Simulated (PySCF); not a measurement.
# WF₆−: ligand-field states

Wanted: ligand-field states for WF₆−.

Programs: PySCF 2.14.0, with routines of our own; each step states its level. All values are computed. Atoms count from 0.

## 1. The system as given

7 atoms, charge -1, states of the metal's open shell are computed; geometry from: model start, shaken.

## 2. Relaxing the molecule at PBE0-D3(BJ)/def2-TZVP

Job settings and geometry (Å):

```
{"job": {"xc": "PBE0", "basis": "def2-TZVP", "d3": "d3bj", "grid": 1, "maxiter": 45, "kind": "geom"}, "charge": -1, "metal": "W", "open_shell": "d1"}
W      0.000020     0.004480    -0.004110
F     -0.013360    -0.006820     1.905130
F      0.000900     0.020100    -1.927380
F      1.910690     0.007350     0.005350
F     -1.918420    -0.013960    -0.000440
F      0.010430     1.899840    -0.006860
F     -0.028520    -1.939340    -0.027630
```

The run is started by

```
OMP_NUM_THREADS=1 python lf_run.py task.json out
```

This one command runs all jobs of the session in turn.

What it wrote:

```text
step   0  E = -666.23884706  max force = 0.022780
step   1  E = -666.23735715  max force = 0.012734
step   2  E = -666.24101594  max force = 0.005556
step   3  E = -666.24112432  max force = 0.006969
step   4  E = -666.24133792  max force = 0.001417
step   5  E = -666.24135598  max force = 0.001047
step   6  E = -666.24142279  max force = 0.002263
step   7  E = -666.24150249  max force = 0.002327
step   8  E = -666.24148880  max force = 0.002215
step   9  E = -666.24156735  max force = 0.001779
step  10  E = -666.24163031  max force = 0.000812
step  11  E = -666.24163122  max force = 0.000593
step  12  E = -666.24164348  max force = 0.000406
optimisation converged
```

Wall time 9.4 min (1 thread of Arm Neoverse V1, shared host); peak memory 0.92 GiB.

Step by step: (the energy doesn't fall at every step)

```tsv
step	energy from step 0 (eV)	largest force component (eV/Å)
0	0.0000	1.1714
1	0.0405	0.6548
2	-0.0590	0.2857
3	-0.0620	0.3584
4	-0.0678	0.0729
5	-0.0683	0.0538
6	-0.0701	0.1164
7	-0.0723	0.1197
8	-0.0719	0.1139
9	-0.0740	0.0915
10	-0.0757	0.0418
11	-0.0758	0.0305
12	-0.0761	0.0209
```

Close pairs (by a distance rule), those that changed most:

```tsv
bond	before (Å)	after (Å)	change (Å)
W0–F6	1.944	1.899	-0.045
W0–F2	1.923	1.900	-0.024
W0–F4	1.919	1.900	-0.018
W0–F3	1.911	1.900	-0.010
W0–F1	1.909	1.900	-0.010
W0–F5	1.895	1.899	+0.004
```

The next job starts from the end point, and lists it.

```tsv
at the end point	value
point group (found at 0.08 Å tolerance)	D3d
rotational constants (GHz, main isotopes)	1.891, 1.890, 1.754
⟨S²⟩	0.752
```

## 3. Ligand-field states: state-averaged CASSCF in dichloromethane

Job settings and geometry (Å):

```
{"job": {"kind": "lf", "basis": {"metal": "x2c-TZVPall", "ligand": "x2c-SVPall"}, "nevpt": true, "solvent": "dichloromethane"}, "charge": -1, "metal": "W", "open_shell": "d1"}
W      0.000000     0.000000     0.000000
F      1.898496    -0.048580     0.048580
F     -1.898496     0.048580    -0.048580
F     -0.048580     1.898496     0.048580
F      0.048580    -1.898496    -0.048580
F      0.048580     0.048580     1.898496
F     -0.048580    -0.048580    -1.898496
```

With the program's defaults for keys left out, this is: state-averaged CASSCF of the metal d shell, SC-NEVPT2 on the averaged canonical orbitals, state-interaction spin-orbit coupling.

What it wrote:

```text
basis functions 165, electrons 129, active (1e, 5o)
stage 1: DIIS on the effective Fock matrix, level shift 0.30
cycle   1  E = -16735.4555295914  dE = -1.674e+04  max|g| = 1.539e+00
cycle   2  E = -16730.3348235983  dE =  5.121e+00  max|g| = 2.417e+00
cycle   3  E = -16734.7983405266  dE = -4.464e+00  max|g| = 1.431e+00
cycle   4  E = -16736.9916167064  dE = -2.193e+00  max|g| = 4.685e-01
cycle   5  E = -16737.2552197883  dE = -2.636e-01  max|g| = 6.405e-02
cycle   6  E = -16737.2618410858  dE = -6.621e-03  max|g| = 3.971e-02
cycle   7  E = -16737.2637263960  dE = -1.885e-03  max|g| = 1.862e-02
cycle   8  E = -16737.2641334553  dE = -4.071e-04  max|g| = 5.247e-03
cycle   9  E = -16737.2642023604  dE = -6.891e-05  max|g| = 2.812e-03
cycle  10  E = -16737.2642195893  dE = -1.723e-05  max|g| = 1.400e-03
cycle  11  E = -16737.2642237948  dE = -4.206e-06  max|g| = 6.465e-04
cycle  12  E = -16737.2642245647  dE = -7.699e-07  max|g| = 2.898e-04
cycle  13  E = -16737.2642247069  dE = -1.422e-07  max|g| = 1.287e-04
cycle  14  E = -16737.2642247334  dE = -2.647e-08  max|g| = 5.519e-05
cycle  15  E = -16737.2642247376  dE = -4.242e-09  max|g| = 2.343e-05
cycle  16  E = -16737.2642247383  dE = -6.403e-10  max|g| = 9.904e-06
converged average energy = -16737.2642247383

 mult deg   label        CASSCF/cm-1   NEVPT2/cm-1
   2   1   2A1g                0.0           0.0
   2   2   2Eg              1396.4        1479.2
   2   2   2Eg             43509.7       44259.0

spin-orbit levels / cm-1
      0.00  x2  2A1g 0.76 2Eg 0.24
   1386.62  x2  2Eg 0.99
   5387.93  x2  2Eg 0.76 2A1g 0.24
  45827.81  x2  2Eg 0.99
  46263.74  x2  2Eg 0.99
```

Run time: 21 s. Hardware: 1 thread of Arm Neoverse V1, shared host; peak memory 0.74 GiB.

Warnings kept with the result: strongly covalent, metal-shell active space is small for this complex.

Key values:

```tsv
quantity	value
spin-orbit constant ζ	3012 cm⁻¹
```

Powder susceptibility:

```tsv
T (K)	χT (cm³ K/mol)	μ(eff)
2	0.022	0.42
5	0.023	0.43
10	0.023	0.43
20	0.024	0.44
30	0.025	0.45
50	0.027	0.46
75	0.029	0.48
100	0.031	0.50
150	0.035	0.53
200	0.040	0.56
250	0.044	0.59
300	0.048	0.62
```

Orbitals, density, ELF and potential are computed afterwards from the orbital file.

The spin density lies nearest to W0 79 %.

## 4. Ligand-field states: state-averaged CASSCF (basis x2c-TZVPall) in dichloromethane

Job settings and geometry (Å):

```
{"job": {"kind": "lf", "basis": "x2c-TZVPall", "nevpt": true, "solvent": "dichloromethane"}, "charge": -1, "metal": "W", "open_shell": "d1"}
W      0.000000     0.000000     0.000000
F      1.898496    -0.048580     0.048580
F     -1.898496     0.048580    -0.048580
F     -0.048580     1.898496     0.048580
F      0.048580    -1.898496    -0.048580
F      0.048580     0.048580     1.898496
F     -0.048580    -0.048580    -1.898496
```

With the program's defaults for keys left out, this is: state-averaged CASSCF of the metal d shell, SC-NEVPT2 on the averaged canonical orbitals, state-interaction spin-orbit coupling.

What it wrote:

```text
basis functions 267, electrons 129, active (1e, 5o)
stage 1: DIIS on the effective Fock matrix, level shift 0.30
cycle   1  E = -16736.1975278974  dE = -1.674e+04  max|g| = 1.477e+00
cycle   2  E = -16733.0673429293  dE =  3.130e+00  max|g| = 2.214e+00
cycle   3  E = -16736.2916257718  dE = -3.224e+00  max|g| = 1.121e+00
cycle   4  E = -16737.7270387992  dE = -1.435e+00  max|g| = 4.874e-01
cycle   5  E = -16738.0045895341  dE = -2.776e-01  max|g| = 1.088e-01
cycle   6  E = -16738.0127218534  dE = -8.132e-03  max|g| = 5.841e-02
cycle   7  E = -16738.0150613184  dE = -2.339e-03  max|g| = 2.349e-02
cycle   8  E = -16738.0153131673  dE = -2.518e-04  max|g| = 8.650e-03
cycle   9  E = -16738.0153455496  dE = -3.238e-05  max|g| = 3.621e-03
cycle  10  E = -16738.0153520554  dE = -6.506e-06  max|g| = 1.268e-03
cycle  11  E = -16738.0153530835  dE = -1.028e-06  max|g| = 4.936e-04
cycle  12  E = -16738.0153532559  dE = -1.723e-07  max|g| = 2.286e-04
cycle  13  E = -16738.0153532866  dE = -3.069e-08  max|g| = 1.048e-04
cycle  14  E = -16738.0153532930  dE = -6.432e-09  max|g| = 4.606e-05
cycle  15  E = -16738.0153532942  dE = -1.186e-09  max|g| = 2.028e-05
cycle  16  E = -16738.0153532944  dE = -2.547e-10  max|g| = 8.648e-06
converged average energy = -16738.0153532944

 mult deg   label        CASSCF/cm-1   NEVPT2/cm-1
   2   1   2A1g                0.0           0.0
   2   2   2Eg              1423.2        1490.8
   2   2   2Eg             43231.7       43081.4

spin-orbit levels / cm-1
      0.00  x2  2A1g 0.76 2Eg 0.24
   1395.09  x2  2Eg 0.99
   5387.19  x2  2Eg 0.76 2A1g 0.24
  44653.56  x2  2Eg 0.99
  45083.06  x2  2Eg 0.99
```

Wall time 44 s (1 thread of Arm Neoverse V1, shared host); peak memory 1.1 GiB.

Warnings kept with the result: strongly covalent, metal-shell active space is small for this complex.

Key values:

```tsv
quantity	value
spin-orbit constant ζ	2990 cm⁻¹
```

Powder susceptibility:

```tsv
T (K)	χT (cm³ K/mol)	μ(eff)
2	0.023	0.43
20	0.025	0.44
100	0.032	0.50
300	0.049	0.62
```

## 5. Ligand field across the series

From the NEVPT2 states (cm⁻¹; the spread is that of the fitted one-electron ligand-field levels):

```tsv
step	setting	ground state	next state	orbital spread	ζ	μ(eff), 300 K
3	as given	2A1g	2Eg at 1479	44259	3012	0.62
4	basis x2c-TZVPall	2A1g	2Eg at 1491	43081	2990	0.62
```

## 6. Results

| quantity | value |
| --- | --- |
| point group | D3d |
| rotational constants (main isotopes) | 1.89, 1.89, 1.75 GHz |
| spin-orbit constant ζ (step 3, state-averaged CASSCF in dichloromethane) | 3012 cm⁻¹ |
| ground multiplicity, μ(eff) at 300 K (step 3, 6 donors at 1.90 Å) | 2, 0.62 μB |
| ground multiplicity, μ(eff) at 300 K (step 4, 6 donors at 1.90 Å) | 2, 0.62 μB |

**Reading.** Over 12 steps the energy fell by 0.076 eV; of the close pairs, W0–F6 changed most, 1.944 to 1.899 Å. No frequency check was run at this level, so the end point may be a saddle. The bonding is strongly covalent, and an active space of the metal's shell alone is small for it, so these values are rough.
